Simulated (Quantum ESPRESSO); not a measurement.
**ZnH6 under changes of volume**

One of the cells (8.221 Å³/atom); the others are scaled copies at fixed shape and fractional positions:

```
Zn H
1.0
     2.08738    1.20515    3.81269
    -2.08738    1.20515    3.81269
     0.00000   -2.41030    3.81269
Zn H
1 6
Cartesian
  0.0000 0.0000 0.0000
  0.6158 -1.3437 4.7277
  0.8558 1.2051 4.7277
  -1.4716 0.1386 4.7277
  -0.6158 1.3437 6.7103
  -0.8558 -1.2051 6.7103
  1.4716 -0.1386 6.7103
```

The cell was built by a generator and needn't be a form met in nature.

* Program: Quantum ESPRESSO 7.5
* Functional: PBE
* Potentials or basis: GBRV 1.5 PBE
* Cutoff: 612 eV
* Density cutoff: 4898 eV
* k mesh: 8 × 8 × 8
* Occupations: fermi-dirac, width 0.05 eV
* Spin: no spin polarisation

```tsv
volume (Å³/atom)	energy over the lowest point (meV/atom)	pressure (GPa)	gap on the mesh (eV)	largest force (eV/Å)
7.728	?	?	?	?
7.892	8.33	4.5	0.90	0.103
8.057	4.30	3.1	0.90	0.087
8.221	1.64	1.8	0.90	0.176
8.385	0.25	0.7	0.90	0.275
8.550	0.00	-0.4	0.91	0.371
8.714	0.80	-1.4	0.91	0.461
```

**Question.** What does the run at 7.728 Å³/atom give?

**Answer.** Energy over the lowest point 13.88 meV/atom; pressure 6.1 GPa; gap on the mesh 0.89 eV; largest force 0.214 eV/Å.

Worked out: A Birch-Murnaghan fit of order 3 (a polynomial in V^(-2/3)) to the other rows has its minimum at 8.50 Å³/atom with B0 = V·E''(V) = 54 GPa and B' = 3.5 at fixed shape and positions, which overstates the stiffness. It gives 13.84 meV/atom at 7.728 Å³/atom, against the run's 13.88, and -dE/dV = 6.1 GPa, against 6.1. 

Energies are extrapolated to zero smearing.

A mesh can miss the band edges.

Cost: 7 timed runs behind this (PBE single point; inputs of 7 atoms) took 40 to 52 s of wall time each (median 51 s), on one thread of Intel Xeon Platinum 8488C (Sapphire Rapids). Launch command: `OMP_NUM_THREADS=1 pw.x -in pw.in > pw.out`. The hosts were shared, so the times are rough.
